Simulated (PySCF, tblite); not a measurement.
# H₆NO₂Si₂+, a cluster model of a defect (silica 2-ring): infrared bands, NMR shifts, core binding energies, electronic excitations and K edges, part 2 of 2

tblite 0.8.0 and PySCF 2.14.0. Atoms count from 0, parts from 1.

### 9 Shielding tensors: B97-D/aug-pcSseg-1

The job: settings as JSON, then the geometry in Å.

```
{"job": {"kind": "nmr", "xc": "B97-D", "basis": "aug-pcSseg-1", "pop": false}, "charge": 1, "multiplicity": 1}
O      0.563355     0.746740    -1.081175
Si     1.916383     0.003115    -0.280846
O      0.919273    -0.043093     1.142194
Si    -0.291084     0.726287     0.328923
N     -1.679300    -0.556699     0.104216
H      3.072390     0.907951    -0.144171
H      2.188559    -1.349761    -0.808818
H     -0.998575     1.896299     0.865411
H     -1.863353    -1.070862     0.977066
H     -1.410436    -1.253275    -0.603710
H     -2.573933    -0.150157    -0.200149
```

With the program's defaults for keys left out, this is: GIAO B97-D/aug-pcSseg-1 NMR shielding, non-relativistic, gas phase.

The program printed:

```text
coarse grid: 10208 points
cycle   1  E = -787.2144174723  dE =  9.491e-01  |g| = 1.217e+00  |ddm| = 4.349e+00
cycle   2  E = -785.9692672405  dE =  1.245e+00  |g| = 2.681e+00  |ddm| = 4.096e+00
cycle   3  E = -787.4794528926  dE = -1.510e+00  |g| = 1.906e-01  |ddm| = 3.318e+00
cycle   4  E = -787.4852502964  dE = -5.797e-03  |g| = 1.348e-01  |ddm| = 4.938e-01
cycle   5  E = -787.4887703151  dE = -3.520e-03  |g| = 3.029e-02  |ddm| = 1.194e-01
cycle   6  E = -787.4889999399  dE = -2.296e-04  |g| = 6.567e-03  |ddm| = 5.495e-02
cycle   7  E = -787.4890072356  dE = -7.296e-06  |g| = 2.320e-03  |ddm| = 8.445e-03
final grid: 89496 points
cycle   8  E = -787.5357011236  dE = -6.396e-05  |g| = 1.098e-02  |ddm| = 6.426e-02
cycle   9  E = -787.5356424788  dE =  5.864e-05  |g| = 2.028e-02  |ddm| = 2.905e-02
cycle  10  E = -787.5357139318  dE = -7.145e-05  |g| = 4.455e-03  |ddm| = 2.422e-02
cycle  11  E = -787.5357169185  dE = -2.987e-06  |g| = 1.579e-03  |ddm| = 5.385e-03
cycle  12  E = -787.5357173948  dE = -4.764e-07  |g| = 1.874e-04  |ddm| = 1.560e-03
cycle  13  E = -787.5357174002  dE = -5.334e-09  |g| = 7.863e-05  |ddm| = 2.357e-04
cycle  14  E = -787.5357174012  dE = -1.092e-09  |g| = 1.474e-05  |ddm| = 9.308e-05
cycle  15  E = -787.5357174013  dE = -4.297e-11  |g| = 1.939e-06  |ddm| = 2.286e-05
converged SCF energy = -787.5357174013

GIAO shielding tensors (ppm)
atom      isotropic    diamagn.    paramagn.     s11        s22        s33       span
  0 O      188.855     408.004    -219.149    131.488    165.334    269.743    138.255
  1 Si     324.764     882.035    -557.271    274.904    343.148    356.240     81.337
  2 O      189.172     411.594    -222.422    129.422    166.193    271.901    142.479
  3 Si     370.603     877.126    -506.523    288.062    394.829    428.918    140.856
  4 N      207.504     329.210    -121.705    198.187    200.527    223.799     25.612
  5 H       25.368      26.958      -1.590     22.456     22.952     30.697      8.241
  6 H       25.428      29.110      -3.682     22.398     23.320     30.565      8.167
  7 H       25.336      22.520       2.816     21.628     23.009     31.371      9.743
  8 H       27.404      30.364      -2.960     22.120     23.802     36.290     14.170
  9 H       27.248      32.554      -5.306     21.983     24.304     35.458     13.476
 10 H       27.479      29.686      -2.208     22.466     22.829     37.141     14.674
```

Run time: 42 s. Hardware: 1 thread of Arm Neoverse N1, shared host; peak memory 0.75 GiB.

In short: σ O0 188.9, O2 189.2, Si1 324.8, Si3 370.6, H7 25.34, H5 25.37 ppm.

### 10 Shielding tensors: BHandHLYP/6-311+G(2d,p)

Same as in step 9 but for these lines:

```diff
@@ -1,2 +1,2 @@
-{"job": {"kind": "nmr", "xc": "B97-D", "basis": "aug-pcSseg-1", "pop": false}, "charge": 1, "multiplicity": 1}
+{"job": {"kind": "nmr", "xc": "BHandHLYP", "basis": "6-311+G(2d,p)", "pop": false, "scf": {"level_shift": 2.0, "max_cycle": 98}}, "charge": 1, "multiplicity": 1}
 O      0.563355     0.746740    -1.081175
```

With the program's defaults for keys left out, this is: GIAO BHandHLYP/6-311+G(2d,p) NMR shielding, non-relativistic, gas phase.

The program printed:

```text
final grid: 89496 points
cycle   1  E = -787.1857593985  dE =  1.269e+00  |g| = 1.373e+00  |ddm| = 2.628e+00
cycle   2  E = -787.5533213961  dE = -3.676e-01  |g| = 5.872e-01  |ddm| = 7.310e-01
cycle   3  E = -787.6343413668  dE = -8.102e-02  |g| = 3.687e-01  |ddm| = 3.449e-01
cycle   4  E = -787.6685157528  dE = -3.417e-02  |g| = 2.519e-01  |ddm| = 2.377e-01
cycle   5  E = -787.6851142630  dE = -1.660e-02  |g| = 1.721e-01  |ddm| = 1.673e-01
cycle   6  E = -787.6931025230  dE = -7.988e-03  |g| = 1.186e-01  |ddm| = 1.179e-01
cycle   7  E = -787.6969941841  dE = -3.892e-03  |g| = 8.357e-02  |ddm| = 8.149e-02
cycle   8  E = -787.6989478001  dE = -1.954e-03  |g| = 6.115e-02  |ddm| = 5.808e-02
cycle   9  E = -787.7000035888  dE = -1.056e-03  |g| = 4.471e-02  |ddm| = 4.243e-02
cycle  10  E = -787.7005891017  dE = -5.855e-04  |g| = 3.278e-02  |ddm| = 3.186e-02
cycle  11  E = -787.7009098321  dE = -3.207e-04  |g| = 2.468e-02  |ddm| = 2.401e-02
cycle  12  E = -787.7010928115  dE = -1.830e-04  |g| = 1.893e-02  |ddm| = 1.867e-02
cycle  13  E = -787.7012012976  dE = -1.085e-04  |g| = 1.446e-02  |ddm| = 1.471e-02
cycle  14  E = -787.7012657339  dE = -6.444e-05  |g| = 1.108e-02  |ddm| = 1.163e-02
cycle  15  E = -787.7013041030  dE = -3.837e-05  |g| = 8.557e-03  |ddm| = 9.194e-03
cycle  16  E = -787.7013271749  dE = -2.307e-05  |g| = 6.685e-03  |ddm| = 7.300e-03
cycle  17  E = -787.7013413680  dE = -1.419e-05  |g| = 5.214e-03  |ddm| = 5.807e-03
cycle  18  E = -787.7013501284  dE = -8.760e-06  |g| = 4.088e-03  |ddm| = 4.618e-03
cycle  19  E = -787.7013556048  dE = -5.476e-06  |g| = 3.200e-03  |ddm| = 3.680e-03
cycle  20  E = -787.7013590025  dE = -3.398e-06  |g| = 2.531e-03  |ddm| = 2.917e-03
cycle  21  E = -787.7013611548  dE = -2.152e-06  |g| = 2.005e-03  |ddm| = 2.328e-03
cycle  22  E = -787.7013625245  dE = -1.370e-06  |g| = 1.583e-03  |ddm| = 1.863e-03
cycle  23  E = -787.7013633910  dE = -8.664e-07  |g| = 1.262e-03  |ddm| = 1.484e-03
cycle  24  E = -787.7013639477  dE = -5.567e-07  |g| = 1.004e-03  |ddm| = 1.190e-03
cycle  25  E = -787.7013643032  dE = -3.555e-07  |g| = 8.046e-04  |ddm| = 9.507e-04
cycle  26  E = -787.7013645339  dE = -2.307e-07  |g| = 6.432e-04  |ddm| = 7.641e-04
cycle  27  E = -787.7013646831  dE = -1.492e-07  |g| = 5.165e-04  |ddm| = 6.130e-04
cycle  28  E = -787.7013647805  dE = -9.733e-08  |g| = 4.148e-04  |ddm| = 4.928e-04
cycle  29  E = -787.7013648439  dE = -6.343e-08  |g| = 3.351e-04  |ddm| = 3.962e-04
cycle  30  E = -787.7013648858  dE = -4.185e-08  |g| = 2.703e-04  |ddm| = 3.195e-04
cycle  31  E = -787.7013649133  dE = -2.754e-08  |g| = 2.186e-04  |ddm| = 2.575e-04
cycle  32  E = -787.7013649315  dE = -1.817e-08  |g| = 1.776e-04  |ddm| = 2.077e-04
cycle  33  E = -787.7013649436  dE = -1.211e-08  |g| = 1.439e-04  |ddm| = 1.683e-04
cycle  34  E = -787.7013649516  dE = -8.005e-09  |g| = 1.174e-04  |ddm| = 1.360e-04
cycle  35  E = -787.7013649569  dE = -5.363e-09  |g| = 9.549e-05  |ddm| = 1.106e-04
cycle  36  E = -787.7013649605  dE = -3.569e-09  |g| = 7.801e-05  |ddm| = 8.973e-05
cycle  37  E = -787.7013649629  dE = -2.396e-09  |g| = 6.362e-05  |ddm| = 7.297e-05
cycle  38  E = -787.7013649645  dE = -1.605e-09  |g| = 5.216e-05  |ddm| = 5.936e-05
cycle  39  E = -787.7013649656  dE = -1.080e-09  |g| = 4.277e-05  |ddm| = 4.832e-05
cycle  40  E = -787.7013649663  dE = -7.340e-10  |g| = 3.499e-05  |ddm| = 3.941e-05
cycle  41  E = -787.7013649668  dE = -4.907e-10  |g| = 2.882e-05  |ddm| = 3.206e-05
level shift removed, Fock matrix diagonalised once more
converged SCF energy = -787.7013649668

GIAO shielding tensors (ppm)
atom      isotropic    diamagn.    paramagn.     s11        s22        s33       span
  0 O      202.927     393.289    -190.362    145.453    186.253    277.074    131.622
  1 Si     339.063     875.038    -535.975    284.727    342.181    390.281    105.554
  2 O      203.290     391.419    -188.129    144.095    186.911    278.863    134.768
  3 Si     377.558     874.085    -496.526    299.446    392.140    441.089    141.643
  4 N      216.639     312.954     -96.315    207.313    210.027    232.576     25.262
  5 H       25.838      28.126      -2.289     22.799     23.292     31.422      8.623
  6 H       25.900      28.992      -3.092     22.722     23.714     31.265      8.543
  7 H       25.851      27.041      -1.190     22.017     23.563     31.972      9.955
  8 H       27.771      27.063       0.708     22.160     24.084     37.069     14.908
  9 H       27.756      28.829      -1.074     22.184     24.701     36.382     14.198
 10 H       27.925      26.039       1.886     22.649     23.173     37.954     15.304
```

Run time: 64 s. Hardware: 1 thread of Arm Neoverse N1, shared host; peak memory 0.84 GiB.

Despite a large level shift, the SCF converged in 41 cycles.

In short: σ O0 202.9, O2 203.3, Si1 339.1, Si3 377.6, H5 25.84, H7 25.85 ppm.

### 11 Comparing the runs: NMR shifts

Isotropic shieldings (ppm) of some atoms, chosen among heavy atoms and hydrogens apart, with basis size and wall time:

```csv
run,H9,H10,O0,O2,Si1,Si3,N4,functions,time
PBE0/pcSseg-1,27.19,27.34,200.3,201.1,324.0,368.2,212.3,129,18 s
B97-D/aug-pcSseg-1,27.25,27.48,188.9,189.2,324.8,370.6,207.5,198,42 s
"BHandHLYP/6-311+G(2d,p)",27.76,27.93,202.9,203.3,339.1,377.6,216.6,187,64 s
```

### 12 Outcome

The summary covers parts 1 to 2.

| quantity | value |
| --- | --- |
| strongest single infrared mode (GFN2-xTB) | 876 cm⁻¹ |
| point group | C1 |
| rotational constants (main isotopes) | 6.57, 2.46, 2.27 GHz |
| 1H shifts against TMS (PBE0/pcSseg-1) | 5.89, 5.87, 5.85, 4.08, 4.02, 3.93 ppm |
| 17O shifts against H2O (PBE0/pcSseg-1) | 134.3, 133.5 ppm |
| 29Si shifts against TMS (PBE0/pcSseg-1) | 28.0, -16.2 ppm |
| 15N shifts against NH3 (PBE0/pcSseg-1) | 53.4 ppm |
| O1s binding energies, SCAN/pcX-2 | O2 542.82, O0 542.81 eV |
| Si2p binding energies, SCAN/pcX-2 (standing for 1 of 2 atoms) | Si3 114.28 eV |
| N1s binding energies, SCAN/pcX-2 | N4 414.02 eV |
| lowest singlet (CAM-B3LYP/def2-SVPD) | 7.32 eV (169 nm), f = 0.001 |
| brightest single state of those computed | state 6, 8.57 eV, f = 0.060 |
| lowest triplet | 6.88 eV |
| vertical ionisation energy (ΔSCF) | 16.07 eV |
| vertical electron affinity (ΔSCF) | 3.44 eV |
| N K edge | first line 401.85 eV, strongest 402.67 eV (f = 0.045) |
| O K edge | first line 532.15 eV, strongest 533.16 eV (f = 0.033) |
| range of the shielding of Si1 | 324.0 to 339.1 ppm |

What this shows: At GFN2-xTB the lowest mode is imaginary (11i cm⁻¹), so the geometry is not a minimum there. The optimisation took 6 steps and gained 0.230 eV; among the close pairs (by a distance rule), Si3–H7 changed most, from 1.430 to 1.469 Å (PBE0/def2-SVP). No frequency check was run at this level, so the end point may be a saddle. The O1s levels computed lie within 0.01 eV of one another, too close to rank. The first singlet state (HOMO→LUMO+1 0.89) lies at 7.32 eV and is dark; of the 6 states computed, the strongest absorption comes from state 6 at 8.57 eV (the last computed, so partners may be missing). The lowest triplet lies 0.44 eV below the lowest singlet (triplets in Tamm-Dancoff, singlets in full TDDFT). ΔSCF puts the ionisation energy at 16.07 eV, 1.07 eV above −ε(HOMO). At the N edge the strongest single line lifts a 1s electron of N4 into several orbitals, led by LUMO+3 (weight 0.39), 0.8 eV above the first line. At the O edge the strongest single line lifts a 1s electron of O0 into several orbitals, led by LUMO+4 (weight 0.41), 1.0 eV above the first line. Absolute edge energies from this method are off by several eV; spacings are better. In ppm, Si1 moves most: its shielding spreads over 15.0 ppm, from 324.0 (PBE0/pcSseg-1) to 339.1 (BHandHLYP/6-311+G(2d,p)). A capped cluster stands for the solid here, so long-range fields and strain are missing, and bands or shifts of the capping hydrogens have no counterpart in it.
